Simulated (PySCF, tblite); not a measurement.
# C4H12BFGe: geometry, infrared bands and NMR shifts

Wanted: the infrared bands and NMR shifts of C4H12BFGe (`CC(C)(C)[B](F)[GeH3]`), by calculation.

Computed with tblite 0.8.0 and PySCF 2.14.0, with density-fitted response routines of our own, on a single molecule in the gas phase. Atoms are numbered from 0 throughout.

## (1) Starting geometry

19 atoms, charge 0, multiplicity 1; geometry from: force field or distance geometry start.

Bonds of the start (Å): C0–C1 1.51, C1–C2 1.51, C1–C3 1.49, C1–B4 1.57, B4–F5 1.47, B4–Ge6 1.99, C0–H7 1.11, C0–H8 1.12, C0–H9 1.11, C2–H10 1.11, C2–H11 1.10, C2–H12 1.11, C3–H13 1.11, C3–H14 1.12, C3–H15 1.13, Ge6–H16 1.55, Ge6–H17 1.56, Ge6–H18 1.56.

## (2) Relaxing the molecule with GFN2-xTB

The job: settings as JSON, then the geometry in Å.

```
{"job": {"kind": "relax", "xc": "GFN2-xTB", "basis": "xTB"}, "charge": 0, "multiplicity": 1}
C     -0.923100    -1.038600    -1.207600
C     -0.521700     0.020500    -0.202600
C     -1.196600     1.325500    -0.542800
C     -0.877500    -0.497500     1.149100
B      1.015100     0.275700    -0.420100
F      1.354900     0.975400    -1.663900
Ge     2.467700     0.010300     0.908700
H     -0.325200    -1.963600    -1.072100
H     -0.616200    -0.640800    -2.204200
H     -2.020600    -1.219600    -1.219600
H     -0.820400     1.589900    -1.555500
H     -0.836300     2.090000     0.160000
H     -2.306300     1.224100    -0.544600
H     -0.032500    -0.862200     1.765500
H     -1.590200    -1.344700     1.006100
H     -1.443900     0.233600     1.793800
H      2.105400     0.489600     2.336600
H      2.854200    -1.498700     1.050200
H      3.703300     0.840200     0.455600
```

Launch:

```
OMP_NUM_THREADS=1 python probes_run.py task.json out
```

One launch serves the whole session: the jobs run in the order shown.

Output:

```text
step      E/eV     max force
  0    -614.31221    3.166
  1    -614.71551    1.817
  2    -614.81890    1.884
  3    -614.87287    0.712
  4    -614.94607    0.520
  5    -614.97343    0.459
  6    -614.98734    0.371
  7    -615.00620    0.311
  8    -615.01958    0.460
  9    -615.03432    0.361
 10    -615.04378    0.250
 11    -615.05241    0.251
 12    -615.05963    0.238
 13    -615.06500    0.172
 14    -615.06885    0.147
 15    -615.07213    0.148
 16    -615.07541    0.191
 17    -615.07858    0.144
 18    -615.08091    0.089
 19    -615.08255    0.103
 20    -615.08432    0.137
 21    -615.08694    0.185
 22    -615.09047    0.182
 23    -615.09390    0.123
 24    -615.09632    0.109
 25    -615.09838    0.109
 26    -615.10115    0.190
 27    -615.10470    0.198
 28    -615.10799    0.129
 29    -615.11075    0.135
 30    -615.11386    0.192
 31    -615.11880    0.344
 32    -615.12701    0.463
 33    -615.13676    0.436
 34    -615.13899    0.356
 35    -615.14428    0.233
 36    -615.14891    0.169
 37    -615.15114    0.146
 38    -615.15916    0.278
 39    -615.16423    0.244
 40    -615.16925    0.162
 41    -615.17125    0.135
 42    -615.17285    0.118
 43    -615.17470    0.097
 44    -615.17690    0.105
 45    -615.17914    0.099
 46    -615.18088    0.103
 47    -615.18278    0.102
 48    -615.18420    0.085
 49    -615.18524    0.068
 50    -615.18602    0.072
 51    -615.18692    0.076
 52    -615.18784    0.056
 53    -615.18847    0.048
 54    -615.18874    0.033
 55    -615.18892    0.031
 56    -615.18911    0.041
 57    -615.18934    0.040
 58    -615.18953    0.029
 59    -615.18968    0.027
 60    -615.18984    0.033
 61    -615.19003    0.032
 62    -615.19024    0.025
 63    -615.19040    0.023
 64    -615.19052    0.022
 65    -615.19063    0.027
 66    -615.19078    0.031
 67    -615.19094    0.027
 68    -615.19107    0.024
 69    -615.19115    0.019
 70    -615.19121    0.016
 71    -615.19128    0.019
 72    -615.19136    0.022
 73    -615.19145    0.020
 74    -615.19153    0.018
 75    -615.19160    0.019
 76    -615.19167    0.020
 77    -615.19174    0.020
 78    -615.19180    0.019
 79    -615.19185    0.018
 80    -615.19189    0.018
 81    -615.19194    0.016
 82    -615.19199    0.022
 83    -615.19207    0.026
 84    -615.19219    0.026
 85    -615.19232    0.030
 86    -615.19243    0.026
 87    -615.19252    0.023
 88    -615.19259    0.017
 89    -615.19268    0.023
 90    -615.19277    0.026
 91    -615.19283    0.017
 92    -615.19286    0.011
 93    -615.19288    0.009
```

Relaxation path: (not every step is listed)

```
step  energy from step 0 (eV)  largest force (eV/Å)
   0                   0.0000                3.1657
   1                  -0.4033                1.8174
   2                  -0.5067                1.8840
   3                  -0.5607                0.7116
   4                  -0.6339                0.5205
   5                  -0.6612                0.4586
   6                  -0.6751                0.3707
   7                  -0.6940                0.3110
   8                  -0.7074                0.4596
  16                  -0.7632                0.1908
  24                  -0.7841                0.1093
  32                  -0.8148                0.4630
  40                  -0.8570                0.1620
  48                  -0.8720                0.0853
  56                  -0.8769                0.0407
  64                  -0.8783                0.0222
  72                  -0.8791                0.0224
  80                  -0.8797                0.0184
  88                  -0.8804                0.0175
  89                  -0.8805                0.0226
  90                  -0.8806                0.0265
  91                  -0.8806                0.0167
  92                  -0.8806                0.0106
  93                  -0.8807                0.0093
```

Close pairs (by a distance rule), those that changed most:

| bond | before (Å) | after (Å) | change (Å) |
| --- | --- | --- | --- |
| B4–F5 | 1.467 | 1.319 | -0.148 |
| Ge6–H17 | 1.564 | 1.496 | -0.068 |
| Ge6–H18 | 1.556 | 1.494 | -0.062 |
| Ge6–H16 | 1.549 | 1.495 | -0.054 |
| C1–C3 | 1.491 | 1.532 | +0.041 |
| B4–Ge6 | 1.987 | 2.025 | +0.039 |
| C3–H15 | 1.127 | 1.089 | -0.038 |
| C1–C2 | 1.508 | 1.539 | +0.031 |

The end geometry stands in the next job.

## (3) Harmonic vibrations with GFN2-xTB

The job: settings as JSON, then the geometry in Å.

```
{"job": {"kind": "ir", "xc": "GFN2-xTB", "basis": "xTB"}, "charge": 0, "multiplicity": 1}
C     -0.823569    -1.049812    -1.291483
C     -0.496194     0.056304    -0.268668
C     -1.370453     1.284069    -0.578113
C     -0.835577    -0.457208     1.134355
B      1.048491     0.419812    -0.421458
F      1.428933     0.989592    -1.549070
Ge     2.488951     0.034031     0.948779
H     -0.215646    -1.934060    -1.104766
H     -0.630189    -0.705541    -2.305021
H     -1.872542    -1.331639    -1.215601
H     -1.154879     1.669291    -1.571953
H     -1.181211     2.076303     0.144141
H     -2.425380     1.019541    -0.531344
H     -0.231704    -1.331790     1.377133
H     -1.886050    -0.735199     1.200472
H     -0.636742     0.311395     1.879990
H      2.211124     0.548391     2.324450
H      2.726338    -1.422551     1.195227
H      3.846495     0.568323     0.625468
```

Output:

```text
mode    cm-1     km/mol
  1     -19.1      0.02
  2      77.8      0.19
  3     123.0      0.27
  4     138.0      1.21
  5     199.1      0.46
  6     217.1      2.90
  7     244.2      1.14
  8     255.6      2.71
  9     258.9      5.08
 10     305.5     35.81
 11     334.9      1.68
 12     373.6      5.94
 13     394.9      9.05
 14     469.0     53.37
 15     542.3      3.88
 16     551.3      0.36
 17     818.9    337.60
 18     826.0    169.83
 19     897.7    109.19
 20     902.1     69.56
 21     939.5     71.41
 22     964.8      1.08
 23     966.9      1.22
 24     970.9      2.41
 25    1018.9      2.75
 26    1034.5      4.20
 27    1198.8      4.35
 28    1212.6    152.43
 29    1224.1      8.41
 30    1273.1     52.27
 31    1400.3      3.26
 32    1403.4      2.30
 33    1425.8      1.57
 34    1487.3      1.95
 35    1489.4      0.17
 36    1495.5      0.11
 37    1503.4      8.10
 38    1504.6      4.05
 39    1511.4      7.98
 40    2001.9    225.73
 41    2068.1    464.31
 42    2080.5    508.98
 43    2997.1     29.10
 44    3008.6     15.15
 45    3010.6     17.42
 46    3015.5     58.94
 47    3016.2     34.21
 48    3020.4     58.65
 49    3023.9     46.22
 50    3034.0     16.16
 51    3039.4     43.37
```

Which atoms move in the most intense modes:

```csv
cm⁻¹,km/mol,atoms
819,337.6,"B4 23 %, H17 16 %, H18 16 %, H16 16 %"
826,169.8,"H17 16 %, H16 16 %, H18 16 %, B4 11 %"
898,109.2,"H18 49 %, H17 25 %, H16 24 %"
940,71.4,"B4 39 %, C1 10 %"
1213,152.4,"B4 37 %, C1 20 %, F5 19 %"
2002,225.7,"H17 42 %, H16 29 %, H18 28 %"
2068,464.3,"H17 54 %, H16 37 %"
2080,509.0,"H18 63 %, H16 32 %"
```

## (4) NMR shieldings: PBE0/pcSseg-1

Settings changed since step 3:

```diff
@@ -1,2 +1,2 @@
-{"job": {"kind": "ir", "xc": "GFN2-xTB", "basis": "xTB"}, "charge": 0, "multiplicity": 1}
+{"job": {"kind": "nmr", "xc": "PBE0", "basis": "pcSseg-1"}, "charge": 0, "multiplicity": 1}
 C     -0.823569    -1.049812    -1.291483
```

With the program's defaults for keys left out, this is: GIAO PBE0/pcSseg-1 NMR shielding, non-relativistic, gas phase.

Output:

```text
coarse grid: 68280 points
cycle   1  E = -2360.4515499348  dE = -1.577e-01  |g| = 9.738e-01  |ddm| = 3.781e+00
cycle   2  E = -2360.3972364402  dE =  5.431e-02  |g| = 1.088e+00  |ddm| = 1.198e+00
cycle   3  E = -2360.5424462596  dE = -1.452e-01  |g| = 1.534e-01  |ddm| = 8.064e-01
cycle   4  E = -2360.5455896541  dE = -3.143e-03  |g| = 5.727e-02  |ddm| = 1.385e-01
cycle   5  E = -2360.5460282352  dE = -4.386e-04  |g| = 7.761e-03  |ddm| = 4.598e-02
cycle   6  E = -2360.5460412318  dE = -1.300e-05  |g| = 2.547e-03  |ddm| = 1.028e-02
cycle   7  E = -2360.5460426202  dE = -1.388e-06  |g| = 5.114e-04  |ddm| = 2.364e-03
final grid: 145152 points
cycle   8  E = -2360.5460437751  dE = -8.801e-08  |g| = 5.686e-04  |ddm| = 2.462e-03
cycle   9  E = -2360.5460437503  dE =  2.481e-08  |g| = 7.010e-04  |ddm| = 1.160e-03
cycle  10  E = -2360.5460438381  dE = -8.781e-08  |g| = 4.447e-05  |ddm| = 6.012e-04
cycle  11  E = -2360.5460438384  dE = -3.683e-10  |g| = 1.855e-05  |ddm| = 5.804e-05
converged SCF energy = -2360.5460438384

GIAO shielding tensors (ppm)
atom      isotropic    diamagn.    paramagn.     s11        s22        s33       span
  0 C      161.821     248.277     -86.456    141.261    156.629    187.572     46.310
  1 C      155.187     250.527     -95.340    140.856    160.074    164.631     23.775
  2 C      161.853     247.658     -85.805    143.421    154.337    187.802     44.381
  3 C      156.974     249.541     -92.567    140.172    149.410    181.340     41.168
  4 B       24.326     189.006    -164.679    -64.412     59.569     77.822    142.234
  5 F      126.146     468.750    -342.604   -116.487     15.912    479.012    595.499
  6 Ge    1735.596    2758.225   -1022.628   1677.711   1736.999   1792.078    114.367
  7 H       30.793      31.248      -0.455     26.434     29.045     36.901     10.467
  8 H       30.701      31.150      -0.449     26.223     28.721     37.159     10.936
  9 H       31.012      31.245      -0.233     27.560     28.666     36.811      9.251
 10 H       30.437      30.992      -0.555     25.897     28.703     36.711     10.815
 11 H       30.839      30.959      -0.119     26.659     28.548     37.311     10.653
 12 H       31.044      31.099      -0.055     27.489     28.799     36.844      9.355
 13 H       30.351      32.561      -2.210     26.311     29.551     35.192      8.882
 14 H       30.938      31.938      -1.000     27.158     29.170     36.486      9.328
 15 H       30.357      32.445      -2.088     26.537     28.907     35.628      9.091
 16 H       28.598      30.202      -1.604     21.473     24.640     39.682     18.210
 17 H       28.590      30.089      -1.500     21.766     24.160     39.843     18.077
 18 H       29.062      29.606      -0.543     22.179     23.199     41.809     19.630
```

Wall time 72 s (1 thread of Arm Neoverse N1, shared host); peak memory 0.93 GiB.

The references, computed at this level on geometries of the same kind, shield at (ppm): ¹H TMS 31.72, ¹³C TMS 186.9, ¹⁹F CFCl3 170.9, ¹¹B BF3·OEt2 100.1, ⁷³Ge GeMe4 1331. Their shielding less the atom's gives the shift. The references are single molecules in the gas phase, so shifts against H2O, NH3, PH3, H3PO4 or CFCl3 are not on the usual liquid scales and can be off by tens of ppm. Atoms listed in one row are averaged.

```
                          atoms                               environment  σ (ppm)  δ (ppm)
                             C1  fully substituted sp3 carbon bonded to B    155.2     31.7
                     C0, C2, C3                             methyl carbon    160.2     26.7
                  H16, H17, H18       hydrogen on a germanium bonded to B    28.75     2.97
H7, H8, H9, H10, H11 and 4 more               hydrogen on a methyl carbon    30.72     1.00
                             B4                  boron bonded to C, F, Ge     24.3     75.7
                             F5                      fluorine bonded to B    126.1     44.8
                            Ge6                germanium bonded to B, 3 H     1736     -405
```

The run also stored atomic charges by several schemes (e):

```
     atoms  Mulliken    IAO  Hirshfeld  ESP fit
C0, C2, C3     -0.18  -0.41      -0.12    -0.49
        C1     -0.71  -0.10      -0.05     0.47
        B4      0.64   0.33       0.19     0.36
        F5     -0.27  -0.28      -0.11    -0.26
       Ge6     -0.16   0.27       0.20     0.04
```

Mayer bond orders: C0–C1 1.02, C1–C2 1.02, C1–C3 1.03, C1–B4 0.85, B4–F5 1.15, B4–Ge6 0.91.

## (5) Results

| quantity | value |
| --- | --- |
| strongest single infrared mode (GFN2-xTB) | 2080 cm⁻¹, 509 km/mol |
| zero-point energy (GFN2-xTB) | 93.3 kcal/mol |
| ¹³C shifts against TMS (PBE0/pcSseg-1, means over atoms taken as alike) | 31.7, 26.7 ppm |
| ¹H shifts against TMS (PBE0/pcSseg-1, means over atoms taken as alike) | 2.97, 1.00 ppm |
| ¹¹B shifts against BF3·OEt2 (PBE0/pcSseg-1) | 75.7 ppm |
| ¹⁹F shifts against CFCl3 (PBE0/pcSseg-1) | 44.8 ppm |
| ⁷³Ge shifts against GeMe4 (PBE0/pcSseg-1) | -405 ppm |

In words: Over 93 steps the energy fell by 0.881 eV; of the close pairs, B4–F5 changed most, 1.467 to 1.319 Å. The lowest mode is slightly imaginary (19i cm⁻¹), a soft motion within the noise of the Hessian, so the minimum is not strictly shown. The strongest single mode, at 2080 cm⁻¹, moves mainly H18 and H16. GFN2-xTB is a fitted tight-binding method: band positions and strengths are rough. Its intensities can rank the bands wrongly. At PBE0/pcSseg-1: The largest span, 595 ppm, is at F5, where the paramagnetic term is -343 ppm. Spin-orbit coupling is left out, which matters for shieldings and couplings at and beside the heavy atoms.
